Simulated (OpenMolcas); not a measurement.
# SiCl2OF (SMILES [O][Si](F)(Cl)Cl), step by step

Aim: a series of 8 runs (UHF/cc-pVDZ, CASSCF(3,3)/cc-pVDZ, CASPT2(3,3)/cc-pVDZ, CASPT2[IPEA 0](3,3)/cc-pVDZ, SC-NEVPT2(3,3)/cc-pVDZ, PC-NEVPT2(3,3)/cc-pVDZ, MC-PDFT[tPBE](3,3)/cc-pVDZ, MC-PDFT[ftPBE](3,3)/cc-pVDZ) of SiCl2OF. 

Program for the calculation: OpenMolcas 26.06.

**1. The molecule**

The species is SiCl2OF (5 atoms), meant as a doublet with charge 0. As SMILES, `[O][Si](F)(Cl)Cl`. The Si2–Cl4 distance was set to 4.426 Å, away from the relaxed value. At this shape a bond of the SMILES string is far longer than usual.

Bond lengths: O1–Si2 1.643 Å, Si2–F3 1.574 Å, Si2–Cl5 2.011 Å. Angles: O1–Si2–F3 113.3°, O1–Si2–Cl5 107.2°, F3–Si2–Cl5 107.9°.

**2. The energy at UHF/cc-pVDZ (run 1)**

Contents of step1.inp:

```
>>> EXPORT MOLCAS_PRINT=2

&GATEWAY
 BASLIB=$CurrDir
 COORD
 5
 angstrom
 O        2.513923      -0.186698       2.151484
 Si       1.310723       0.896902       1.872384
 F        0.364223       1.109702       3.111584
 Cl      -1.088600      -0.815800      -1.428500
 Cl       2.184423       2.659202       1.453484
 BASIS=cc-pVDZ
 GROUP=NoSym

&SEWARD

&SCF
 UHF
 SPIN=2
 SCRAMBLE=0.25
 PRORBITALS=1 1
```

The basis set cc-pVDZ is read from a file made from the Basis Set Exchange's data (not shown).

On the command line:

```sh
export MOLCAS_MEM=1860
pymolcas step1.inp > step1.log
```

Log:

```text
--- Start Module: gateway ---
[...]
--- Stop Module: gateway /rc=_RC_ALL_IS_WELL_ ---
--- Start Module: seward ---
[...]
      Basis functions           82
--- Stop Module: seward /rc=_RC_ALL_IS_WELL_ ---
[...]
--- Start Module: scf ---
[...]
       Convergence after 238 Iterations
[...]
::    Total SCF energy                              -1382.2711087104
[...]
      Total spin, S                                     0.8622866828
[...]
      Total electronic charge=   65.000000
      Total            charge=   -0.000000
[...]
      Dipole Moment (debye):
      Origin of the operator (angstrom)=    0.9188    0.8100    1.1044
                   X= -1.0952E+00               Y=  1.7037E-01               Z= -1.2740E+00           Total=  1.6887E+00
      Quadrupole Moment (debye*angstrom):
[...]
--- Stop Module: scf /rc=_RC_ALL_IS_WELL_ ---
[...]
```

Run time: 53 s. Hardware: 1 thread of Arm Neoverse V1, shared host; peak memory 0.46 GiB.

**3. A single-point energy at CASSCF(3,3)/cc-pVDZ (run 2)**

Contents of step2.input:

```
&GATEWAY
BASLIB = $CurrDir
COORD
5
angstrom
O        2.513923      -0.186698       2.151484
Si       1.310723       0.896902       1.872384
F        0.364223       1.109702       3.111584
Cl      -1.088600      -0.815800      -1.428500
Cl       2.184423       2.659202       1.453484
BASIS = cc-pVDZ
GROUP = NoSym
&SEWARD
&RASSCF
FILEORB = $CurrDir/step1.UnaOrb
SPIN = 2
NACTEL = 3 0 0
INACTIVE = 31
RAS2 = 3
ORBLISTING = Few
ORBAPPEAR = Compact
```

The basis set cc-pVDZ is read from a file made from the Basis Set Exchange's data (not shown).

On the command line:

```sh
export MOLCAS_MEM=1860
pymolcas step2.input > step2.log
```

Log:

```text
--- Start Module: gateway ---
[...]
--- Stop Module: gateway /rc=_RC_ALL_IS_WELL_ ---
--- Start Module: seward ---
[...]
      Basis functions           82
--- Stop Module: seward /rc=_RC_ALL_IS_WELL_ ---
[...]
--- Start Module: rasscf ---
[...]
      Number of active orbitals                  3
[...]
      Spin quantum number                      0.5
[...]
      Active orbitals                            3
[...]
      Number of CSFs                             8
[...]
      Number of root(s) required                 1
[...]
      Convergence after 43 iterations
[...]
      printout of CI-coefficients larger than  0.05 for root  1
      energy=   -1382.285617
      conf/sym  111     Coeff  Weight
             1  2u0  -0.93070 0.86619
             8  0u2  -0.36574 0.13376
      Natural orbitals and occupation numbers for root  1
      sym 1:   1.732410   1.000008   0.267582
      ************************************************************************************************************************
      *                                                    Final results                                                     *
[...]
::    RASSCF root number  1 Total energy:  -1382.28561671
[...]
      Total electronic charge=   65.000000
      Total            charge=   -0.000000
[...]
      Dipole Moment (debye):
      Origin of the operator (angstrom)=    0.9188    0.8100    1.1044
                   X= -1.7727E+00               Y=  7.4193E-01               Z= -1.5739E+00           Total=  2.4840E+00
      Quadrupole Moment (debye*angstrom):
[...]
--- Stop Module: rasscf /rc=_RC_ALL_IS_WELL_ ---
[...]
```

Wall time 14 s (1 thread of Arm Neoverse V1, shared host); peak memory 0.46 GiB.

Runs 3 to 5 aren't shown in full; the table further down has their settings and results.

**4. The energy at PC-NEVPT2(3,3)/cc-pVDZ (run 6)**

Contents of step6.inp:

```
>>> EXPORT MOLCAS_PRINT=2
&gateway
baslib=$CurrDir
coord
5
angstrom
O        2.513923      -0.186698       2.151484
Si       1.310723       0.896902       1.872384
F        0.364223       1.109702       3.111584
Cl      -1.088600      -0.815800      -1.428500
Cl       2.184423       2.659202       1.453484
basis=cc-pVDZ
group=NoSym
&seward
&rasscf
fileorb=$CurrDir/step2.RasOrb
spin=2
nactel=3 0 0
inactive=31
ras2=3
orblisting=Few
orbappear=Compact
&caspt2
pc-nevpt2
frozen=17
```

The basis set cc-pVDZ is read from a file made from the Basis Set Exchange's data (not shown).

On the command line:

```sh
export MOLCAS_MEM=1860
pymolcas step6.inp > step6.log
```

Log:

```text
--- Start Module: gateway ---
[...]
--- Stop Module: gateway /rc=_RC_ALL_IS_WELL_ ---
[...]
      Basis functions           82
[...]
--- Start Module: rasscf ---
[...]
      Number of active orbitals                  3
[...]
      Spin quantum number                      0.5
[...]
      Active orbitals                            3
[...]
      Number of CSFs                             8
[...]
      Number of root(s) required                 1
[...]
      Convergence after  4 iterations
[...]
      printout of CI-coefficients larger than  0.05 for root  1
      energy=   -1382.285617
      conf/sym  111     Coeff  Weight
             1  2u0  -0.93070 0.86620
             8  0u2  -0.36573 0.13376
      Natural orbitals and occupation numbers for root  1
      sym 1:   1.732426   1.000008   0.267566
      ************************************************************************************************************************
      *                                                    Final results                                                     *
[...]
::    RASSCF root number  1 Total energy:  -1382.28561671
[...]
      Total electronic charge=   65.000000
      Total            charge=   -0.000000
[...]
      Dipole Moment (debye):
      Origin of the operator (angstrom)=    0.9188    0.8100    1.1044
                   X= -1.7728E+00               Y=  7.4193E-01               Z= -1.5739E+00           Total=  2.4840E+00
      Quadrupole Moment (debye*angstrom):
[...]
--- Stop Module: rasscf /rc=_RC_ALL_IS_WELL_ ---
[...]
--- Start Module: caspt2 ---
[...]
      E2 (Variational):          -0.6609177278
[...]
      E2 (Variational):          -0.6607367598
      Total energy:           -1382.9463534665
[...]
      Reference weight:           0.83322
[...]
::    PC-NEVPT2 Root  1     Total energy:  -1382.94653443
[...]
--- Stop Module: caspt2 /rc=_RC_ALL_IS_WELL_ ---
[...]
```

Run time: 5.4 s. Hardware: 1 thread of Arm Neoverse V1, shared host; peak memory 0.46 GiB.

Run 7 isn't shown in full; the table further down has it.

**5. A single-point energy at MC-PDFT[ftPBE](3,3)/cc-pVDZ (run 8)**

Contents of step8.input:

```
>>> EXPORT MOLCAS_PRINT=2

&GATEWAY
  BasLib
  $CurrDir
  Coord
  5
  angstrom
  O        2.513923      -0.186698       2.151484
  Si       1.310723       0.896902       1.872384
  F        0.364223       1.109702       3.111584
  Cl      -1.088600      -0.815800      -1.428500
  Cl       2.184423       2.659202       1.453484
  Basis
  cc-pVDZ
  Group
  NoSym

&SEWARD

&RASSCF
  FileOrb
  $CurrDir/step2.RasOrb
  Spin
  2
  Nactel
  3 0 0
  Inactive
  31
  Ras2
  3
  OrbListing
  Few
  OrbAppear
  Compact

&MCPDFT
  KSDFT
  FT:PBE
```

The basis set cc-pVDZ is read from a file made from the Basis Set Exchange's data (not shown).

On the command line:

```sh
export MOLCAS_MEM=1860
pymolcas step8.input > step8.log
```

Log:

```text
--- Start Module: gateway ---
[...]
--- Stop Module: gateway /rc=_RC_ALL_IS_WELL_ ---
[...]
      Basis functions           82
[...]
--- Start Module: rasscf ---
[...]
      Number of active orbitals                  3
[...]
      Spin quantum number                      0.5
[...]
      Active orbitals                            3
[...]
      Number of CSFs                             8
[...]
      Number of root(s) required                 1
[...]
      Convergence after  4 iterations
[...]
      printout of CI-coefficients larger than  0.05 for root  1
      energy=   -1382.285617
      conf/sym  111     Coeff  Weight
             1  2u0  -0.93070 0.86620
             8  0u2  -0.36573 0.13376
      Natural orbitals and occupation numbers for root  1
      sym 1:   1.732426   1.000008   0.267566
      ************************************************************************************************************************
      *                                                    Final results                                                     *
[...]
::    RASSCF root number  1 Total energy:  -1382.28561671
[...]
      Total electronic charge=   65.000000
      Total            charge=   -0.000000
[...]
      Dipole Moment (debye):
      Origin of the operator (angstrom)=    0.9188    0.8100    1.1044
                   X= -1.7728E+00               Y=  7.4193E-01               Z= -1.5739E+00           Total=  2.4840E+00
      Quadrupole Moment (debye*angstrom):
[...]
--- Stop Module: rasscf /rc=_RC_ALL_IS_WELL_ ---
[...]
--- Start Module: mcpdft ---
[...]
::    MCPDFT root number  1 Total energy:  -1384.50501307
--- Stop Module: mcpdft /rc=_RC_ALL_IS_WELL_ ---
[...]
```

Run time: 5.4 s. Hardware: 1 thread of Arm Neoverse V1, shared host; peak memory 0.46 GiB.

**6. All runs side by side**

```csv
run,level,scramble,active rule,energy (Eh),dipole moment (D) of the reference,wall time
1,UHF/cc-pVDZ,0.25,–,-1382.271109,1.69,53 s
2,"CASSCF(3,3)/cc-pVDZ",–,uhf natural orbitals,-1382.285617,2.48,14 s
3,"CASPT2(3,3)/cc-pVDZ",–,uhf natural orbitals,-1382.949416,2.48,5.7 s
4,"CASPT2[IPEA 0](3,3)/cc-pVDZ",–,uhf natural orbitals,-1382.955826,2.48,5.7 s
5,"SC-NEVPT2(3,3)/cc-pVDZ",–,uhf natural orbitals,-1382.946353,2.48,5.4 s
6,"PC-NEVPT2(3,3)/cc-pVDZ",–,uhf natural orbitals,-1382.946534,2.48,5.4 s
7,"MC-PDFT[tPBE](3,3)/cc-pVDZ",–,uhf natural orbitals,-1384.201065,2.48,5.7 s
8,"MC-PDFT[ftPBE](3,3)/cc-pVDZ",–,uhf natural orbitals,-1384.505013,2.48,5.4 s
```

**7. What came out**

| quantity | value |
| --- | --- |
| run 8, MC-PDFT[ftPBE](3,3)/cc-pVDZ: total energy | -1384.50501 Eh |
| run 8, MC-PDFT[ftPBE](3,3)/cc-pVDZ: dipole moment (CASSCF density) | 2.48 D |

In words: Below the UHF energy at the same shape and in the same basis (cc-pVDZ): CASSCF(3,3) -14.5 mEh; CASPT2(3,3) -678.3 mEh; CASPT2[IPEA 0](3,3) -684.7 mEh; SC-NEVPT2(3,3) -675.2 mEh; PC-NEVPT2(3,3) -675.4 mEh. Active-space methods hold only the correlation inside their space unless a perturbation or CI step follows. Spin contamination of the reference: run 1 ⟨S²⟩ = 1.61. Where it is this large, the reference is a mixture of spin states, and values that rest on it are in doubt. All runs together took 1.7 min, the longest 53 s.
